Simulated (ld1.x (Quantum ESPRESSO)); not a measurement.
# Osmium: generating and testing a TM potential, part 2 of 2

Aim: build the potential from the settings below, then test how well it stands in for the atom: other configurations, scattering, ghost states and the plane-wave cutoff that it needs.

ld1.x (Quantum ESPRESSO) 7.5; PBE, scalar-relativistic. The steps go on from the part before.

## (3) Configuration tests

File Os.test.in:

```
 &input
   title='Os', zed=76., rel=1, dft='PBE', iswitch=2,
   config='[Xe] 4f14 5d6 6s1.5 6p0.5'
 /
 &test
   file_pseudo='Os.UPF', nconf=8,
   configts(1)='5d6 6s1.5 6p0.5',
   configts(2)='5d6 6s2 6p0',
   configts(3)='5d6 6s1 6p0',
   configts(4)='5d6 6s0 6p0',
   configts(5)='5d5 6s2 6p0',
   configts(6)='5d6 6s0 6p2',
   configts(7)='5d6.5 6s1.5 6p0',
   configts(8)='5d4 6s0 6p0'
 /
```

Started as:

```
$ ld1.x < Os.test.in > Os.test.out
```

Os.test.out, the pseudopotential blocks, each with the warnings that came before it:

```text
     ---------------------- Testing the pseudopotential ----------------------

     Os
     scalar relativistic calculation

     atomic number is 76.00   valence charge is  8.00
     dft =PBE   lsd =0 sic =0 latt =0  beta=0.20 tr2=1.0E-14
     mesh =1275 r(mesh) =  98.91557 xmin = -7.00 dx = 0.01250

     n l     nl             e AE (Ry)        e PS (Ry)    De AE-PS (Ry)
     3 2     5D   1( 6.00)       -0.52390       -0.52390        0.00000
     1 0     6S   1( 1.50)       -0.49928       -0.49928        0.00000
     2 1     6P   1( 0.50)       -0.12729       -0.12729       -0.00000

     eps = 7.4E-16  iter = 11

     Etot =  -34507.533858 Ry,  -17253.766929 Ha, -469498.916108 eV
     Etotps =   -57.033689 Ry,     -28.516844 Ha,    -775.982864 eV

     Ekin =      24.270357 Ry,      12.135179 Ha,     330.215031 eV
     Encl =     -74.246427 Ry,     -37.123213 Ha,   -1010.174098 eV
     Ehrt =      27.268333 Ry,      13.634167 Ha,     371.004577 eV
     Ecxc =     -35.227702 Ry,     -17.613851 Ha,    -479.297301 eV
     (Ecc =     -26.722764 Ry,     -13.361382 Ha,    -363.581730 eV)
     Epseu=       0.901750 Ry,       0.450875 Ha,      12.268927 eV

     ---------------------- End of pseudopotential test ----------------------

     ---------------------- Testing the pseudopotential ----------------------

     Os
     scalar relativistic calculation

     atomic number is 76.00   valence charge is  8.00
     dft =PBE   lsd =0 sic =0 latt =0  beta=0.20 tr2=1.0E-14
     mesh =1275 r(mesh) =  98.91557 xmin = -7.00 dx = 0.01250

     n l     nl             e AE (Ry)        e PS (Ry)    De AE-PS (Ry)
     3 2     5D   1( 6.00)       -0.45972       -0.46006        0.00034
     1 0     6S   1( 2.00)       -0.45176       -0.45144       -0.00032
     2 1     6P   1( 0.00)       -0.09329       -0.09320       -0.00010

     eps = 3.6E-15  iter = 16

     Etot =  -34507.716204 Ry,  -17253.858102 Ha, -469501.397053 eV
     Etotps =   -57.216027 Ry,     -28.608014 Ha,    -778.463706 eV
     dEtot_ae =      -0.182346 Ry
     dEtot_ps =      -0.182339 Ry,   Delta E=      -0.000008 Ry

     Ekin =      24.016049 Ry,      12.008024 Ha,     326.754991 eV
     Encl =     -74.746641 Ry,     -37.373321 Ha,   -1016.979864 eV
     Ehrt =      27.773951 Ry,      13.886976 Ha,     377.883856 eV
     Ecxc =     -35.296600 Ry,     -17.648300 Ha,    -480.234707 eV
     (Ecc =     -26.722764 Ry,     -13.361382 Ha,    -363.581730 eV)
     Epseu=       1.037214 Ry,       0.518607 Ha,      14.112017 eV

     ---------------------- End of pseudopotential test ----------------------

     ---------------------- Testing the pseudopotential ----------------------

     Os
     scalar relativistic calculation

     atomic number is 76.00   valence charge is  8.00
     dft =PBE   lsd =0 sic =0 latt =0  beta=0.20 tr2=1.0E-14
     mesh =1275 r(mesh) =  98.91557 xmin = -7.00 dx = 0.01250

     n l     nl             e AE (Ry)        e PS (Ry)    De AE-PS (Ry)
     3 2     5D   1( 6.00)       -1.03916       -1.03777       -0.00139
     1 0     6S   1( 1.00)       -0.96585       -0.96686        0.00101
     2 1     6P   1( 0.00)       -0.52175       -0.52161       -0.00014

     eps = 4.8E-15  iter = 10

     Etot =  -34507.012330 Ry,  -17253.506165 Ha, -469491.820349 eV
     Etotps =   -56.511626 Ry,     -28.255813 Ha,    -768.879840 eV
     dEtot_ae =       0.521529 Ry
     dEtot_ps =       0.522063 Ry,   Delta E=      -0.000534 Ry

     Ekin =      24.589699 Ry,      12.294849 Ha,     334.559895 eV
     Encl =     -70.196161 Ry,     -35.098081 Ha,    -955.067426 eV
     Ehrt =      23.393213 Ry,      11.696607 Ha,     318.280879 eV
     Ecxc =     -34.916196 Ry,     -17.458098 Ha,    -475.059047 eV
     (Ecc =     -26.722764 Ry,     -13.361382 Ha,    -363.581730 eV)
     Epseu=       0.617819 Ry,       0.308910 Ha,       8.405860 eV

     ---------------------- End of pseudopotential test ----------------------

     ---------------------- Testing the pseudopotential ----------------------

     Os
     scalar relativistic calculation

     atomic number is 76.00   valence charge is  8.00
     dft =PBE   lsd =0 sic =0 latt =0  beta=0.20 tr2=1.0E-14
     mesh =1275 r(mesh) =  98.91557 xmin = -7.00 dx = 0.01250

     n l     nl             e AE (Ry)        e PS (Ry)    De AE-PS (Ry)
     3 2     5D   1( 6.00)       -1.68483       -1.68241       -0.00241
     1 0     6S   1( 0.00)       -1.52855       -1.53215        0.00360
     2 1     6P   1( 0.00)       -1.01023       -1.00817       -0.00206

     eps = 1.9E-16  iter =  9

     Etot =  -34505.769134 Ry,  -17252.884567 Ha, -469474.905810 eV
     Etotps =   -55.265840 Ry,     -27.632920 Ha,    -751.930057 eV
     dEtot_ae =       1.764724 Ry
     dEtot_ps =       1.767849 Ry,   Delta E=      -0.003124 Ry

     Ekin =      25.159033 Ry,      12.579516 Ha,     342.306076 eV
     Encl =     -65.024922 Ry,     -32.512461 Ha,    -884.709134 eV
     Ehrt =      19.099429 Ry,       9.549715 Ha,     259.860973 eV
     Ecxc =     -34.499380 Ry,     -17.249690 Ha,    -469.387972 eV
     (Ecc =     -26.722764 Ry,     -13.361382 Ha,    -363.581730 eV)

     ---------------------- End of pseudopotential test ----------------------

     ---------------------- Testing the pseudopotential ----------------------

     Os
     scalar relativistic calculation

     atomic number is 76.00   valence charge is  8.00
     dft =PBE   lsd =0 sic =0 latt =0  beta=0.20 tr2=1.0E-14
     mesh =1275 r(mesh) =  98.91557 xmin = -7.00 dx = 0.01250

     n l     nl             e AE (Ry)        e PS (Ry)    De AE-PS (Ry)
     3 2     5D   1( 5.00)       -1.19014       -1.19875        0.00861  !
     1 0     6S   1( 2.00)       -1.04202       -1.04023       -0.00179
     2 1     6P   1( 0.00)       -0.56681       -0.56117       -0.00564  !

     eps = 1.7E-15  iter = 14

     Etot =  -34506.901985 Ry,  -17253.450992 Ha, -469490.319032 eV
     Etotps =   -56.398015 Ry,     -28.199008 Ha,    -767.334085 eV
     dEtot_ae =       0.631873 Ry
     dEtot_ps =       0.635673 Ry,   Delta E=      -0.003800 Ry

     Ekin =      22.143724 Ry,      11.071862 Ha,     301.280710 eV
     Encl =     -67.770670 Ry,     -33.885335 Ha,    -922.066940 eV
     Ehrt =      22.390618 Ry,      11.195309 Ha,     304.639882 eV
     Ecxc =     -34.504572 Ry,     -17.252286 Ha,    -469.458620 eV
     (Ecc =     -26.722764 Ry,     -13.361382 Ha,    -363.581730 eV)
     Epseu=       1.342885 Ry,       0.671443 Ha,      18.270883 eV

     ---------------------- End of pseudopotential test ----------------------

     ---------------------- Testing the pseudopotential ----------------------

     Os
     scalar relativistic calculation

     atomic number is 76.00   valence charge is  8.00
     dft =PBE   lsd =0 sic =0 latt =0  beta=0.20 tr2=1.0E-14
     mesh =1275 r(mesh) =  98.91557 xmin = -7.00 dx = 0.01250

     n l     nl             e AE (Ry)        e PS (Ry)    De AE-PS (Ry)
     3 2     5D   1( 6.00)       -0.68651       -0.69130        0.00479
     1 0     6S   1( 0.00)       -0.61347       -0.61684        0.00336
     2 1     6P   1( 2.00)       -0.20604       -0.20699        0.00095

     eps = 3.3E-15  iter = 13

     Etot =  -34506.947840 Ry,  -17253.473920 Ha, -469490.942921 eV
     Etotps =   -56.446032 Ry,     -28.223016 Ha,    -767.987395 eV
     dEtot_ae =       0.586018 Ry
     dEtot_ps =       0.587656 Ry,   Delta E=      -0.001638 Ry

     Ekin =      25.058438 Ry,      12.529219 Ha,     340.937419 eV
     Encl =     -72.857300 Ry,     -36.428650 Ha,    -991.274063 eV
     Ehrt =      26.005945 Ry,      13.002973 Ha,     353.828908 eV
     Ecxc =     -35.049171 Ry,     -17.524585 Ha,    -476.868262 eV
     (Ecc =     -26.722764 Ry,     -13.361382 Ha,    -363.581730 eV)
     Epseu=       0.396055 Ry,       0.198027 Ha,       5.388602 eV

     ---------------------- End of pseudopotential test ----------------------

     ---------------------- Testing the pseudopotential ----------------------

     Os
     scalar relativistic calculation

     atomic number is 76.00   valence charge is  8.00
     dft =PBE   lsd =0 sic =0 latt =0  beta=0.20 tr2=1.0E-14
     mesh =1275 r(mesh) =  98.91557 xmin = -7.00 dx = 0.01250

     n l     nl             e AE (Ry)        e PS (Ry)    De AE-PS (Ry)
     3 2     5D   1( 6.50)       -0.40058       -0.39857       -0.00201
     1 0     6S   1( 1.50)       -0.42465       -0.42580        0.00115
     2 1     6P   1( 0.00)       -0.08252       -0.08236       -0.00016

     eps = 6.0E-16  iter = 12

     Etot =  -34507.712221 Ry,  -17253.856110 Ha, -469501.342849 eV
     Etotps =   -57.211217 Ry,     -28.605608 Ha,    -778.398259 eV
     dEtot_ae =      -0.178362 Ry
     dEtot_ps =      -0.177528 Ry,   Delta E=      -0.000834 Ry

     Ekin =      25.003102 Ry,      12.501551 Ha,     340.184527 eV
     Encl =     -75.708129 Ry,     -37.854064 Ha,   -1030.061567 eV
     Ehrt =      28.206432 Ry,      14.103216 Ha,     383.768056 eV
     Ecxc =     -35.455116 Ry,     -17.727558 Ha,    -482.391422 eV
     (Ecc =     -26.722764 Ry,     -13.361382 Ha,    -363.581730 eV)
     Epseu=       0.742494 Ry,       0.371247 Ha,      10.102148 eV

     ---------------------- End of pseudopotential test ----------------------

     Warning: n=1, l=0 expected 0 nodes, found 1
     Warning: n=2, l=1 expected 0 nodes, found 1
     ---------------------- Testing the pseudopotential ----------------------

     Os
     scalar relativistic calculation

     atomic number is 76.00   valence charge is  8.00
     dft =PBE   lsd =0 sic =0 latt =0  beta=0.20 tr2=1.0E-14
     mesh =1275 r(mesh) =  98.91557 xmin = -7.00 dx = 0.01250

     n l     nl             e AE (Ry)        e PS (Ry)    De AE-PS (Ry)
     3 2     5D   1( 4.00)       -3.53974       -3.57407        0.03433  !
     1 0     6S   1( 0.00)       -3.00644       -3.28824        0.28180  !
     2 1     6P   1( 0.00)       -2.29967       -2.29967        0.00000

     eps = 1.7E-16  iter =  7

     Etot =  -34500.600339 Ry,  -17250.300170 Ha, -469404.580772 eV
     Etotps =   -50.071857 Ry,     -25.035928 Ha,    -681.262315 eV
     dEtot_ae =       6.933519 Ry
     dEtot_ps =       6.961832 Ry,   Delta E=      -0.028313 Ry

     Ekin =      19.760899 Ry,       9.880450 Ha,     268.860729 eV
     Encl =     -46.817049 Ry,     -23.408525 Ha,    -636.978406 eV
     Ehrt =       9.382939 Ry,       4.691470 Ha,     127.661390 eV
     Ecxc =     -32.398646 Ry,     -16.199323 Ha,    -440.806028 eV
     (Ecc =     -26.722764 Ry,     -13.361382 Ha,    -363.581730 eV)

     ---------------------- End of pseudopotential test ----------------------
```

The tests as a table, with energies relative to 5d6 6s1.5 6p0.5. A star marks tests that logged a warning.

| valence configuration | charge | ΔE all-electron (eV) | error AE − PS (meV) |
| --- | --- | --- | --- |
| 5d6 6s2 6p0 | 0 | -2.481 | -0.1 |
| 5d6 6s1 6p0 | +1 | 7.096 | -7.3 |
| 5d6 6s0 6p0 | +2 | 24.010 | -43 |
| 5d5 6s2 6p0 | +1 | 8.597 | -52 |
| 5d6 6s0 6p2 | 0 | 7.973 | -22 |
| 5d6.5 6s1.5 6p0 | 0 | -2.427 | -11 |
| 5d4 6s0 6p0 * | +4 | 94.335 | -385 |

## (4) Does it scatter like the atom?

Taken from the files of the generation run. The phase is arctan(r·u′/u) with u = r·R, unwrapped, with energies in Ry. A pole is an energy at which the radial function vanishes at the test radius. The pseudo phase is shifted by a multiple of π to meet the all-electron one at the reference energy. Levels narrower than the energy grid can be missing from the poles. The last column is the largest difference on the grid between −1 and +1 Ry.

```tsv
channel	radius (bohr)	reference (Ry)	poles AE	poles PS	window around the reference with phases within 0.05 rad (Ry)	largest difference near zero (rad)
s	2.75	-0.50	1.34	1.27	below 2.7	0.006
p	2.75	-0.13	2.90	-0.47, 3.26	-0.4 to 0.3	3.101
d	2.75	-0.52	-0.16	-0.16	the whole range	0.001
```

Phases (rad) along the scan:

| E (Ry) | p AE | p PS | d AE | d PS |
| --- | --- | --- | --- | --- |
| -3.00 | 1.361 | 4.477 | 1.351 | 1.352 |
| -2.52 | 1.331 | 4.451 | 1.327 | 1.327 |
| -2.04 | 1.296 | 4.416 | 1.290 | 1.290 |
| -1.56 | 1.247 | 4.364 | 1.223 | 1.223 |
| -1.08 | 1.169 | 4.279 | 1.031 | 1.031 |
| -0.60 | 1.026 | 4.087 | -0.746 | -0.746 |
| -0.12 | 0.685 | 0.685 | -1.590 | -1.590 |
| 0.36 | -0.219 | -0.153 | -1.742 | -1.742 |
| 0.84 | -1.014 | -0.937 | -1.850 | -1.849 |
| 1.32 | -1.302 | -1.249 | -1.993 | -1.992 |
| 1.80 | -1.432 | -1.391 | -2.284 | -2.281 |
| 2.28 | -1.506 | -1.472 | -3.087 | -3.081 |
| 2.76 | -1.558 | -1.527 | -4.020 | -4.019 |
| 3.24 | -1.599 | -1.569 | -4.367 | -4.368 |
| 3.72 | -1.636 | -1.606 | -4.513 | -4.514 |
| 4.20 | -1.674 | -1.643 | -4.593 | -4.595 |
| 4.68 | -1.717 | -1.684 | -4.646 | -4.648 |

## (5) Cutoff and ghost test in a Bessel basis

This step uses the generator's waves and projectors in a separate script. Basis: spherical Bessel functions vanishing at 20 bohr, q² up to the cutoff; potential fixed at the reference.

All-electron valence levels (Ry): 6s -0.4993, 6p -0.1273, 5d -0.5239. The lowest levels of each channel (Ry) by cutoff; the last column sums, over occupied levels, occupation times the distance from the level at 400 Ry. A positive value at high cutoff is not a bound level.

| cutoff (Ry) | s #1 | s #2 | p #1 | p #2 | d #1 | f #1 | Σ f·Δε (mRy) |
| --- | --- | --- | --- | --- | --- | --- | --- |
| 8 | -1.6083 | -0.4920 | -0.1281 | 0.0285 | -0.1007 | 0.0929 | 2550.7 |
| 12 | -3.0316 | -0.4958 | -0.1298 | 0.0283 | -0.2792 | 0.0929 | 1474.7 |
| 15 | -3.4516 | -0.4976 | -0.1315 | 0.0278 | -0.3610 | 0.0929 | 981.9 |
| 21 | -3.8640 | -0.4991 | -0.3629 | -0.1268 | -0.4859 | 0.0929 | 228.5 |
| 25 | -3.8976 | -0.4991 | -0.4603 | -0.1271 | -0.5066 | 0.0929 | 104.1 |
| 35 | -3.9089 | -0.4993 | -0.4816 | -0.1272 | -0.5233 | 0.0929 | 3.6 |
| 40 | -3.9093 | -0.4993 | -0.4819 | -0.1272 | -0.5238 | 0.0929 | 0.6 |
| 50 | -3.9100 | -0.4993 | -0.4822 | -0.1272 | -0.5238 | 0.0929 | 0.5 |
| 400 | -3.9103 | -0.4993 | -0.4830 | -0.1273 | -0.5239 | 0.0929 | 0.0 |

The sum stays within 10 mRy from 35 Ry and within 1 mRy from 40 Ry. The sum leaves out empty levels, which can need more. Ghost test: ghost states, bound below the all-electron valence or empty levels of the same l: s at -53.2 eV, p at -6.6 eV.

## (6) Outcome

The summary covers parts 1 to 2.

| quantity | value |
| --- | --- |
| cutoffs for 10 and 1 mRy, occupied levels | 35 Ry and 40 Ry |
| bound ghosts | s at -53.20 eV, p at -6.57 eV |
| largest test error (AE − PS) | -385 meV, for 5d4 6s0 6p0 (this test logged a warning) |
| largest phase difference near zero energy, channels read | 3.101 rad |

**Reading.** It has a bound ghost (s, p), a state that the atom doesn't have, and that rules the file out. By total energies transferability is poor: the largest error is 385 meV on 94.3 eV, for 5d4 6s0 6p0. That test lies far up in energy; among those under 40 eV, nearer to bonding, the largest error is 52 meV. The potential is soft on the atom at that tolerance: the looser tolerance needs 35 Ry. The slowest occupied level is 5d: taken alone it needs 35 Ry to come within 1 mRy, against 21 Ry for 6p. Of the channels read, p scatters worst near zero energy, by up to 3.10 rad. A step near π is an extra or missing state, not a misfit of shape. The pseudo curves have a pole with no partner nearby in the atom's: p at -0.47 Ry. All of this concerns the isolated atom, not yet a solid.

Timing: the run behind this needed 1.8 s of wall time on one thread of Arm Neoverse V1. The machine was shared, so the time is rough.
